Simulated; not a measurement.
Born–Oppenheimer molecular dynamics of a periodic cell of 19 atoms, SiW8C8F2 (surface WC(001), adsorbate SiF2, incident energy 0.1 eV, 20° from the normal). It starts from an unrelaxed structure (largest force component 5.71 eV/Å).

All numbers below come from an electronic-structure code, DFT LDA, scalar-relativistic, plane waves, PAW. Settings: accuracy low, PAW set soft_1, cutoff 420 eV, k mesh 2x2x1, fermi-dirac smearing 0.05 eV, no spin polarisation.

- ensemble: NVE (velocity Verlet)
- time step: 1.5 fs
- steps asked: 490
- starting velocities: zero, but for any typed in the input
- atoms held: 1, 5, 9, 13
- seed: 455898

Frames 15 fs apart, positions in Å, forces in eV/Å.

Velocities at 450.0 fs (Å/ps):

```
W 0.00 0.00 0.00
C -2.18 -13.16 3.13
W -0.15 -1.46 -2.46
C -5.62 14.01 16.86
W 0.00 0.00 0.00
C 6.47 4.30 -8.71
W 1.42 1.94 -3.66
C -1.58 -16.56 -12.38
W 0.00 0.00 0.00
C 18.40 -6.66 -9.66
W -0.32 0.41 -1.93
C 5.98 2.76 -9.84
W 0.00 0.00 0.00
C -13.99 10.23 4.96
W 3.94 1.47 -2.22
C -19.26 -1.55 -9.83
Si -4.42 3.71 3.31
F -2.48 1.19 -6.41
F 7.87 -10.70 -23.59
```

```xyz
19
Lattice="5.6815 0.0000 0.0000 -2.8407 4.9203 0.0000 0.0000 0.0000 19.1840" Properties=species:S:1:pos:R:3:forces:R:3 time_fs=450.0 energy_less_start_eV=-2.927 T=1555
W 0.000 0.000 1.000 0.96 -0.86 1.16
C 1.477 0.735 2.287 -1.06 1.04 -0.12
W -0.109 0.158 3.969 -0.71 -1.92 -0.83
C 1.180 0.919 5.030 2.41 1.23 1.17
W -1.420 2.460 1.000 0.28 0.10 1.54
C 0.140 3.191 2.348 -2.55 1.92 -1.01
W -1.533 2.598 3.841 0.60 -0.58 -0.04
C -0.321 3.492 5.011 1.65 1.79 0.41
W 2.841 0.000 1.000 0.47 -0.44 0.64
C 4.409 0.770 2.317 -2.68 1.81 0.14
W 2.796 0.282 3.888 -1.87 -3.75 1.70
C 4.037 1.042 5.264 1.54 0.10 -0.40
W 1.420 2.460 1.000 0.43 -0.41 1.20
C 2.779 3.200 2.451 0.22 1.53 -2.27
W 1.304 2.703 4.058 -1.15 -3.30 -2.66
C 2.633 3.311 5.181 2.94 1.86 2.16
Si 4.222 2.198 6.717 -0.99 -1.49 1.55
F 3.283 1.492 8.047 1.90 1.88 -2.81
F 5.612 2.586 7.558 -2.40 -0.51 -1.52
19
Lattice="5.6815 0.0000 0.0000 -2.8407 4.9203 0.0000 0.0000 0.0000 19.1840" Properties=species:S:1:pos:R:3:forces:R:3 time_fs=465.0 energy_less_start_eV=-4.111 T=2163
W 0.000 0.000 1.000 0.07 0.27 -0.18
C 1.380 0.678 2.322 0.27 2.19 0.04
W -0.108 0.132 3.933 1.64 1.25 0.72
C 1.242 1.134 5.211 0.69 -1.27 -2.93
W -1.420 2.460 1.000 -0.47 0.75 -0.35
C 0.010 3.370 2.200 -0.28 -1.18 1.83
W -1.512 2.623 3.783 0.27 0.70 0.50
C -0.207 3.486 4.910 0.19 1.23 0.38
W 2.841 0.000 1.000 -0.27 1.33 -0.77
C 4.349 0.867 2.269 -1.94 0.46 1.35
W 2.781 0.269 3.870 -0.84 -1.84 1.79
C 4.211 1.101 5.145 -0.61 0.15 0.77
W 1.420 2.460 1.000 -0.26 -0.02 0.71
C 2.679 3.408 2.338 1.70 -1.51 0.01
W 1.351 2.702 4.006 -0.39 -1.87 -0.80
C 2.711 3.466 5.275 1.87 -0.60 -0.19
Si 4.116 2.187 6.746 0.88 0.81 -7.07
F 3.324 1.593 7.851 -1.93 -1.21 3.24
F 5.625 2.414 7.168 -0.57 0.35 0.96
19
Lattice="5.6815 0.0000 0.0000 -2.8407 4.9203 0.0000 0.0000 0.0000 19.1840" Properties=species:S:1:pos:R:3:forces:R:3 time_fs=480.0 energy_less_start_eV=-3.888 T=2050
W 0.000 0.000 1.000 -0.70 1.82 -0.03
C 1.300 0.956 2.349 0.10 -0.54 -0.01
W -0.089 0.117 3.905 1.52 1.38 0.73
C 1.422 1.147 4.991 -1.33 -1.53 0.98
W -1.420 2.460 1.000 -0.83 0.55 -1.11
C -0.185 3.413 2.305 2.56 -0.45 0.02
W -1.488 2.654 3.729 1.27 0.81 1.91
C -0.028 3.643 4.931 -0.16 -2.99 1.13
W 2.841 0.000 1.000 -0.88 1.59 0.19
C 3.990 1.035 2.416 3.07 -1.99 -1.41
W 2.756 0.236 3.871 0.32 0.92 -1.20
C 4.309 1.133 5.090 -0.88 -2.38 -1.97
W 1.420 2.460 1.000 -1.01 1.06 0.38
C 2.825 3.393 2.228 -0.89 -0.66 1.89
W 1.389 2.678 3.937 -0.10 0.61 -1.96
C 3.171 3.592 5.426 -1.18 -0.61 -1.90
Si 4.013 2.189 6.413 -1.43 0.53 3.71
F 3.271 1.658 7.831 1.00 1.01 -2.46
F 5.551 2.280 6.862 -0.45 0.87 1.11
19
Lattice="5.6815 0.0000 0.0000 -2.8407 4.9203 0.0000 0.0000 0.0000 19.1840" Properties=species:S:1:pos:R:3:forces:R:3 time_fs=495.0 energy_less_start_eV=-3.492 T=1844
W 0.000 0.000 1.000 -0.53 0.90 1.47
C 1.254 1.115 2.386 0.80 -3.48 -0.29
W -0.052 0.118 3.882 0.66 0.36 -1.92
C 1.370 0.964 4.904 -0.90 1.43 2.13
W -1.420 2.460 1.000 -0.09 0.50 -0.28
C 0.007 3.360 2.417 -0.09 0.70 -1.93
W -1.449 2.688 3.698 2.50 -4.19 1.23
C 0.106 3.433 5.063 -0.57 0.87 -1.44
W 2.841 0.000 1.000 -0.46 0.80 0.41
C 4.085 0.915 2.367 1.63 -0.06 -1.13
W 2.738 0.203 3.860 2.30 -2.53 -1.81
C 4.241 0.922 4.888 -0.82 2.88 3.26
W 1.420 2.460 1.000 -0.28 1.74 -0.16
C 2.842 3.287 2.359 -0.71 1.85 -1.63
W 1.424 2.656 3.850 -1.03 -0.72 0.08
C 3.421 3.648 5.255 -2.82 -0.56 0.29
Si 3.866 2.196 6.224 0.90 -1.23 1.53
F 3.259 1.786 7.649 -0.30 0.21 -1.18
F 5.422 2.232 6.686 -0.19 0.55 1.35
19
Lattice="5.6815 0.0000 0.0000 -2.8407 4.9203 0.0000 0.0000 0.0000 19.1840" Properties=species:S:1:pos:R:3:forces:R:3 time_fs=510.0 energy_less_start_eV=-3.491 T=1846
W 0.000 0.000 1.000 1.53 0.15 -2.63
C 1.364 0.803 2.361 1.25 1.50 -0.90
W -0.013 0.128 3.845 -1.73 0.85 0.65
C 1.207 0.946 5.124 1.89 0.39 -2.18
W -1.420 2.460 1.000 0.19 0.75 -1.43
C 0.191 3.403 2.262 -2.61 -0.59 1.11
W -1.384 2.683 3.681 0.70 -2.78 0.27
C 0.134 3.306 4.977 -1.44 1.33 -1.41
W 2.841 0.000 1.000 -0.03 1.22 -1.14
C 4.420 0.786 2.171 -3.67 2.18 2.84
W 2.744 0.148 3.834 2.20 -0.64 1.17
C 4.098 1.000 4.994 1.83 -2.87 -4.49
W 1.420 2.460 1.000 0.90 -0.27 -1.04
C 2.778 3.412 2.287 1.60 -1.59 0.10
W 1.449 2.628 3.762 0.45 -1.71 2.34
C 3.187 3.575 5.105 -2.17 -1.93 0.26
Si 3.801 2.162 6.102 -0.48 3.34 3.48
F 3.157 1.914 7.468 -1.56 -0.40 1.43
F 5.293 2.260 6.666 1.15 1.07 1.56
19
Lattice="5.6815 0.0000 0.0000 -2.8407 4.9203 0.0000 0.0000 0.0000 19.1840" Properties=species:S:1:pos:R:3:forces:R:3 time_fs=525.0 energy_less_start_eV=-4.112 T=2163
W 0.000 0.000 1.000 -0.03 1.11 -1.30
C 1.573 0.704 2.228 -3.46 2.97 1.26
W 0.009 0.143 3.809 0.75 -2.55 -0.26
C 1.341 1.016 5.017 0.50 -0.67 -1.87
W -1.420 2.460 1.000 0.41 -0.06 -3.09
C 0.007 3.348 2.221 1.05 -0.49 -0.11
W -1.315 2.640 3.667 -5.38 -2.75 -0.41
C -0.014 3.380 4.727 2.09 -0.73 3.87
W 2.841 0.000 1.000 2.03 0.48 -2.50
C 4.308 0.931 2.336 0.15 -1.27 -0.77
W 2.772 0.085 3.814 0.66 2.19 -1.53
C 4.215 0.922 4.765 0.02 2.28 4.50
W 1.420 2.460 1.000 0.40 -0.11 -1.88
C 2.925 3.343 2.226 -1.14 0.06 1.25
W 1.476 2.580 3.701 -2.10 -1.95 0.34
C 2.633 3.253 4.992 4.55 2.28 1.68
Si 3.762 2.276 6.119 -0.08 -1.16 1.99
F 2.885 1.982 7.469 0.83 0.04 -1.56
F 5.237 2.386 6.802 -1.25 0.34 0.40
19
Lattice="5.6815 0.0000 0.0000 -2.8407 4.9203 0.0000 0.0000 0.0000 19.1840" Properties=species:S:1:pos:R:3:forces:R:3 time_fs=540.0 energy_less_start_eV=-4.713 T=2472
W 0.000 0.000 1.000 -0.47 0.26 -0.25
C 1.359 0.984 2.240 0.35 -3.15 0.17
W 0.034 0.132 3.773 -2.19 -2.55 1.23
C 1.542 0.966 4.699 -1.77 -0.29 4.28
W -1.420 2.460 1.000 -0.92 -0.40 -2.70
C -0.033 3.248 2.199 1.28 1.46 0.44
W -1.296 2.572 3.658 -2.57 -0.33 4.29
C 0.070 3.372 4.940 0.28 -0.20 -1.72
W 2.841 0.000 1.000 0.18 0.74 -0.79
C 4.148 0.910 2.412 1.83 -1.07 -2.25
W 2.816 0.041 3.783 3.89 -0.53 -0.03
C 4.339 1.028 5.035 -0.86 -0.72 -0.31
W 1.420 2.460 1.000 0.74 1.31 -3.66
C 2.918 3.272 2.333 -0.67 1.67 -0.97
W 1.483 2.517 3.646 -0.98 3.49 3.55
C 2.720 3.294 5.087 1.90 1.42 -1.67
Si 3.717 2.339 6.290 0.46 -1.12 -2.46
F 2.659 2.038 7.360 -0.73 -0.74 1.55
F 5.089 2.565 7.011 0.26 0.74 1.29
19
Lattice="5.6815 0.0000 0.0000 -2.8407 4.9203 0.0000 0.0000 0.0000 19.1840" Properties=species:S:1:pos:R:3:forces:R:3 time_fs=555.0 energy_less_start_eV=-4.155 T=2188
W 0.000 0.000 1.000 -0.28 -0.13 -3.07
C 1.192 0.889 2.288 3.88 0.06 -0.38
W 0.040 0.091 3.751 -1.95 -0.21 2.75
C 1.520 0.843 4.906 0.27 0.29 -1.05
W -1.420 2.460 1.000 -0.33 0.38 -1.43
C 0.090 3.344 2.249 -1.60 -0.73 0.74
W -1.312 2.497 3.690 -0.62 0.73 2.40
C 0.253 3.303 4.977 -0.91 0.08 -2.50
W 2.841 0.000 1.000 -1.03 0.53 -2.10
C 4.263 0.741 2.190 -0.42 2.08 2.38
W 2.895 0.000 3.752 0.74 0.84 2.80
C 4.322 1.037 5.298 0.15 -0.61 -3.69
W 1.420 2.460 1.000 0.80 0.21 -3.06
C 2.816 3.412 2.317 1.37 -1.93 -0.15
W 1.474 2.480 3.626 0.41 0.40 5.65
C 3.259 3.625 5.083 -0.45 -2.53 0.58
Si 3.686 2.334 6.371 -0.11 0.65 1.73
F 2.412 2.039 7.344 1.40 0.18 -0.91
F 4.923 2.810 7.327 -1.32 -0.30 -0.69
19
Lattice="5.6815 0.0000 0.0000 -2.8407 4.9203 0.0000 0.0000 0.0000 19.1840" Properties=species:S:1:pos:R:3:forces:R:3 time_fs=570.0 energy_less_start_eV=-3.482 T=1841
W 0.000 0.000 1.000 0.37 0.05 -1.18
C 1.528 0.714 2.298 -1.88 1.57 0.64
W 0.028 0.046 3.757 2.06 -0.26 1.04
C 1.481 0.767 5.045 0.10 -0.61 -1.71
W -1.420 2.460 1.000 0.51 0.24 -1.00
C 0.009 3.329 2.360 0.77 -1.53 -2.26
W -1.335 2.429 3.748 0.82 1.43 -1.62
C 0.238 3.254 4.723 -2.34 0.05 3.92
W 2.841 0.000 1.000 1.07 -0.32 -1.60
C 4.325 0.852 2.272 -0.58 -0.84 -0.01
W 2.984 -0.030 3.749 -2.39 3.07 1.40
C 4.317 0.945 5.044 -0.10 0.29 2.11
W 1.420 2.460 1.000 0.54 -0.01 -1.42
C 2.897 3.302 2.271 -0.62 -0.06 0.79
W 1.474 2.447 3.665 2.90 -2.77 0.99
C 3.678 3.688 5.108 -2.54 0.27 2.40
Si 3.667 2.342 6.530 0.93 0.32 -2.17
F 2.293 2.047 7.266 0.65 0.05 -0.04
F 4.644 3.029 7.593 -0.27 -0.93 -0.29
19
Lattice="5.6815 0.0000 0.0000 -2.8407 4.9203 0.0000 0.0000 0.0000 19.1840" Properties=species:S:1:pos:R:3:forces:R:3 time_fs=585.0 energy_less_start_eV=-3.346 T=1772
W 0.000 0.000 1.000 0.33 -0.50 0.58
C 1.642 0.801 2.388 -2.40 0.02 -0.70
W 0.033 -0.002 3.777 1.70 -1.12 0.01
C 1.467 0.602 4.915 0.47 -0.56 0.77
W -1.420 2.460 1.000 -0.10 -0.69 -0.97
C 0.034 3.109 2.213 0.36 1.75 2.25
W -1.352 2.381 3.793 -0.17 2.16 -2.71
C -0.083 3.235 4.946 0.29 1.09 0.59
W 2.841 0.000 1.000 0.92 -0.70 -0.57
C 4.309 0.858 2.355 1.13 -1.02 -2.08
W 3.047 -0.034 3.765 -4.05 -0.64 1.33
C 4.298 0.893 5.080 -0.09 0.29 2.03
W 1.420 2.460 1.000 1.57 -1.10 -1.24
C 2.901 3.172 2.341 -0.37 1.87 0.11
W 1.496 2.389 3.725 -1.65 -0.21 2.63
C 3.762 3.733 5.439 1.24 1.65 -2.49
Si 3.705 2.366 6.575 -0.08 -0.58 0.65
F 2.259 2.060 7.166 0.28 -0.41 -0.29
F 4.327 3.145 7.828 0.63 -1.30 0.09
19
Lattice="5.6815 0.0000 0.0000 -2.8407 4.9203 0.0000 0.0000 0.0000 19.1840" Properties=species:S:1:pos:R:3:forces:R:3 time_fs=600.0 energy_less_start_eV=-3.762 T=1980
W 0.000 0.000 1.000 1.84 -1.31 -1.08
C 1.356 0.887 2.374 1.30 -1.53 -0.65
W 0.056 -0.062 3.796 -1.10 0.43 -0.26
C 1.516 0.348 4.955 -0.15 3.33 1.56
W -1.420 2.460 1.000 0.22 0.10 0.51
C 0.095 3.143 2.358 -0.96 1.38 0.51
W -1.367 2.359 3.808 0.19 0.96 -1.05
C -0.376 3.362 5.285 2.76 -1.14 -1.87
W 2.841 0.000 1.000 0.16 -0.62 0.21
C 4.385 0.731 2.188 -2.31 2.09 2.48
W 3.066 -0.042 3.795 -2.35 -1.43 0.37
C 4.258 0.902 5.422 -0.21 1.24 -2.19
W 1.420 2.460 1.000 0.74 -0.40 0.23
C 2.850 3.296 2.414 0.60 -1.35 -0.99
W 1.504 2.328 3.814 -1.86 0.67 1.55
C 4.018 3.984 5.494 0.55 -1.95 1.71
Si 3.748 2.382 6.635 0.17 0.96 0.51
F 2.251 2.031 7.036 -0.28 -0.18 -0.49
F 4.077 3.118 8.055 0.67 -1.23 -1.06
19
Lattice="5.6815 0.0000 0.0000 -2.8407 4.9203 0.0000 0.0000 0.0000 19.1840" Properties=species:S:1:pos:R:3:forces:R:3 time_fs=615.0 energy_less_start_eV=-4.376 T=2299
W 0.000 0.000 1.000 -0.70 -0.74 -0.08
C 1.277 0.777 2.289 2.10 0.96 1.64
W 0.071 -0.118 3.815 -0.12 0.95 1.07
C 1.519 0.616 5.192 -0.95 -2.91 -0.57
W -1.420 2.460 1.000 0.35 0.28 0.86
C 0.016 3.365 2.570 0.59 -2.59 -3.69
W -1.382 2.349 3.811 -0.08 2.84 0.70
C -0.113 3.233 5.317 -0.03 0.76 -1.51
W 2.841 0.000 1.000 0.06 -0.63 0.94
C 4.207 0.859 2.327 1.38 -0.95 -0.12
W 3.054 -0.062 3.833 -3.00 0.59 2.84
C 4.200 1.092 5.440 0.55 -0.43 -1.58
W 1.420 2.460 1.000 -0.24 -0.08 1.75
C 2.874 3.254 2.347 -0.60 -0.28 0.17
W 1.491 2.274 3.922 -1.83 1.39 -0.17
C 4.290 4.052 5.722 2.09 0.26 -1.91
Si 3.786 2.439 6.725 -1.01 0.09 -1.41
F 2.227 1.991 6.861 0.46 0.85 0.45
F 3.909 2.962 8.197 0.97 -0.36 0.64
```

Of the whole run (735 fs, mean temperature of the second half 2020 K): The conserved energy stayed within 3.2 meV per atom of its start (net change -0.78 meV per atom), so there is no drift, though single steps change it by up to 71 meV in the whole system, a sign of fast motions only just resolved. A run of 0.73 ps of so small a system gives no equilibrium averages. Limits of this set-up: coarse k mesh, thin slab, slab without dipole correction, PAW files made for another functional, low accuracy level.

The run took 48 min on 2 threads of Arm Neoverse V1, with other jobs on the host, peak memory 1.1 GiB.
